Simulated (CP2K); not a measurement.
# C2H7NSi (SMILES NC1C[SiH2]1) at GFN2-xTB

What is the energy change on altering one bond length of C2H7NSi at GFN2-xTB? 

Program for the calculation: CP2K 2026.2.

3 further runs of the same task are left out: 2 that didn't finish, 1 set aside as unsound or not needed.

## Step 1: Starting point

The species is C2H7NSi (11 atoms), meant as a singlet with charge 0. SMILES: `NC1C[SiH2]1`. The coordinates come from a PBE0-D4/def2-TZVP relaxation. This is one conformer, not always the lowest.

Bond lengths: N1–C2 1.437 Å, C2–C3 1.539 Å, C2–Si4 1.862 Å, C3–Si4 1.848 Å, N1–H5 1.011 Å, N1–H6 1.014 Å, C2–H7 1.094 Å, C3–H8 1.085 Å, C3–H9 1.086 Å, Si4–H10 1.479 Å, Si4–H11 1.476 Å. Some angles: N1–C2–C3 114.5°, N1–C2–Si4 118.4°, C3–C2–Si4 65.0°, C2–C3–Si4 65.9°, C2–Si4–C3 49.0°, N1–C2–H7 118.0°, C3–C2–H7 113.0°, Si4–C2–H7 116.4°, C2–N1–H5 111.6°, C2–N1–H6 111.3°.

## Step 2: A single-point energy at GFN2-xTB

File job.inp:

```
&FORCE_EVAL
    METHOD QS
    &DFT
        &QS
            METHOD XTB
            EPS_DEFAULT 1.0E-10
            &XTB
                GFN_TYPE TBLITE
                &TBLITE
                    METHOD GFN2
                &END TBLITE
                CHECK_ATOMIC_CHARGES F
            &END XTB
        &END QS
        &POISSON
            PERIODIC NONE
            POISSON_SOLVER ANALYTIC
        &END POISSON
        &SCF
            SCF_GUESS ATOMIC
            EPS_SCF 1.0E-07
            MAX_SCF 150
            ADDED_MOS 4
            &DIAGONALIZATION
                ALGORITHM STANDARD
            &END DIAGONALIZATION
            &MIXING
                METHOD DIRECT_P_MIXING
                ALPHA 0.4
            &END MIXING
            &SMEAR ON
                METHOD FERMI_DIRAC
                ELECTRONIC_TEMPERATURE [K] 300
            &END SMEAR
        &END SCF
        &PRINT
            &MOMENTS
                PERIODIC F
                REFERENCE COM
                MAX_MOMENT 1
            &END MOMENTS
            &MO ON
                ENERGIES T
                OCCUPATION_NUMBERS T
                NDIGITS 6
                &EACH
                    QS_SCF 0
                &END EACH
                ADD_LAST NUMERIC
            &END MO
            &HIRSHFELD OFF
            &END HIRSHFELD
        &END PRINT
    &END DFT
    &SUBSYS
        &CELL
            ABC 16.1 15.3 15.3
            PERIODIC NONE
        &END CELL
        &COORD
            N     -1.337200     0.826100    -0.314200
            C      0.048100     0.587400    -0.015100
            C      0.296100    -0.519700     1.025200
            Si     0.845000    -0.955900    -0.685100
            H     -1.450400     1.288300    -1.206000
            H     -1.774000     1.401500     0.397500
            H      0.701400     1.454200     0.118600
            H      1.025100    -0.311700     1.801300
            H     -0.607900    -0.997000     1.390600
            H      2.288700    -0.939900    -1.005500
            H      0.030300    -1.890100    -1.486800
        &END COORD
        &TOPOLOGY
            &CENTER_COORDINATES
            &END CENTER_COORDINATES
        &END TOPOLOGY
    &END SUBSYS
&END FORCE_EVAL
&GLOBAL
    PROJECT_NAME job
    RUN_TYPE ENERGY
    PRINT_LEVEL MEDIUM
&END GLOBAL
```

Started as:

```bash
$ OMP_NUM_THREADS=1 cp2k.psmp job.inp > job.out
```

Log, shortened:

```text
CP2K| version string:                                       CP2K version 2026.2
[...]
 GLOBAL| Method name                                                        CP2K
[...]
 GLOBAL| Run type                                                         ENERGY
[...]
                             - Atoms:                                         11
[...]
                             - Spherical basis functions:                     28
[...]
 Number of electrons:                                                         24
[...]
  *** SCF run converged in    23 steps ***
[...]
  Fermi energy:                                                -0.22713707978997
[...]
 TB_DIPOLE| Moment [Debye]          0.51264281      -0.48404672      -0.77475271
 TB_DIPOLE| Derivative [a.u.]       0.00000000       0.00000000       0.00000000
[...]
 ENERGY| Total FORCE_EVAL ( QS ) energy [hartree]            -12.421479688704716
[...]
```

Wall time 0.26 s (1 thread of Arm Neoverse V2, shared host).

## Step 3: The distorted shape, same level

job.inp: that of step 2 with these lines changed.

```diff
@@ -1 +1,7 @@
+&GLOBAL
+    PROJECT job
+    RUN_TYPE ENERGY
+    PRINT_LEVEL MEDIUM
+&END GLOBAL
+
 &FORCE_EVAL
@@ -56,3 +62,3 @@
         &CELL
-            ABC 16.1 15.3 15.3
+            ABC 16.1 15.6 15.3
             PERIODIC NONE
@@ -60,13 +66,13 @@
         &COORD
-            N     -1.337200     0.826100    -0.314200
-            C      0.048100     0.587400    -0.015100
-            C      0.296100    -0.519700     1.025200
-            Si     0.845000    -0.955900    -0.685100
-            H     -1.450400     1.288300    -1.206000
-            H     -1.774000     1.401500     0.397500
+            N     -1.533181     0.566071    -0.354308
+            C     -0.147881     0.327371    -0.055208
+            C      0.100119    -0.779729     0.985092
+            Si     0.649019    -1.215929    -0.725208
+            H     -1.646381     1.028271    -1.246108
+            H     -1.969981     1.141471     0.357392
             H      0.701400     1.454200     0.118600
-            H      1.025100    -0.311700     1.801300
-            H     -0.607900    -0.997000     1.390600
-            H      2.288700    -0.939900    -1.005500
-            H      0.030300    -1.890100    -1.486800
+            H      0.829119    -0.571729     1.761192
+            H     -0.803881    -1.257029     1.350492
+            H      2.092719    -1.199929    -1.045608
+            H     -0.165681    -2.150129    -1.526908
         &END COORD
@@ -78,6 +84 @@
 &END FORCE_EVAL
-&GLOBAL
-    PROJECT_NAME job
-    RUN_TYPE ENERGY
-    PRINT_LEVEL MEDIUM
-&END GLOBAL
```

Started as:

```bash
$ OMP_NUM_THREADS=1 cp2k.psmp -i job.inp > job.out 2>&1
```

Log, shortened:

```text
CP2K| version string:                                       CP2K version 2026.2
[...]
 GLOBAL| Method name                                                        CP2K
[...]
 GLOBAL| Run type                                                         ENERGY
[...]
                             - Atoms:                                         11
[...]
                             - Spherical basis functions:                     28
[...]
 Number of electrons:                                                         24
[...]
  *** SCF run converged in    23 steps ***
[...]
  Fermi energy:                                                -0.23381984820153
[...]
 TB_DIPOLE| Moment [Debye]         -0.02224316      -1.05238279      -0.88942297
 TB_DIPOLE| Derivative [a.u.]       0.00000000       0.00000000       0.00000000
[...]
 ENERGY| Total FORCE_EVAL ( QS ) energy [hartree]            -12.393186361760822
[...]
```

It took 0.26 s on 1 thread of Arm Neoverse V2, shared host.

## Step 4: Results

At GFN2-xTB:

| quantity | value |
| --- | --- |
| first shape: total energy | -12.42148 Eh |
| first shape: dipole moment (from atomic charges alone) | 1.05 D |
| first shape: HOMO energy | -9.17 eV |
| first shape: LUMO energy | -5.28 eV |
| first shape: HOMO–LUMO gap | 3.88 eV |
| first shape: dispersion energy | -15.07 kJ/mol |
| distorted shape: total energy | -12.39319 Eh |
| distorted shape: dipole moment (from atomic charges alone) | 1.38 D |
| distorted shape: HOMO energy | -9.31 eV |
| distorted shape: LUMO energy | -5.47 eV |
| distorted shape: HOMO–LUMO gap | 3.85 eV |
| distorted shape: dispersion energy | -16.64 kJ/mol |
| energy change with the C2–H7 bond stretched from 1.094 to 1.422 Å | 0.770 eV |

**Reading.** With the C2–H7 bond stretched from 1.094 to 1.422 Å the energy rises by 0.77 eV (74.3 kJ/mol). The first shape isn't relaxed at this level, so the change isn't measured from a minimum. The dipole (first shape) comes from point charges on the atoms alone, without atomic dipoles, so it is partial. The dipole (distorted shape) comes from point charges on the atoms alone, without atomic dipoles, so it is partial.
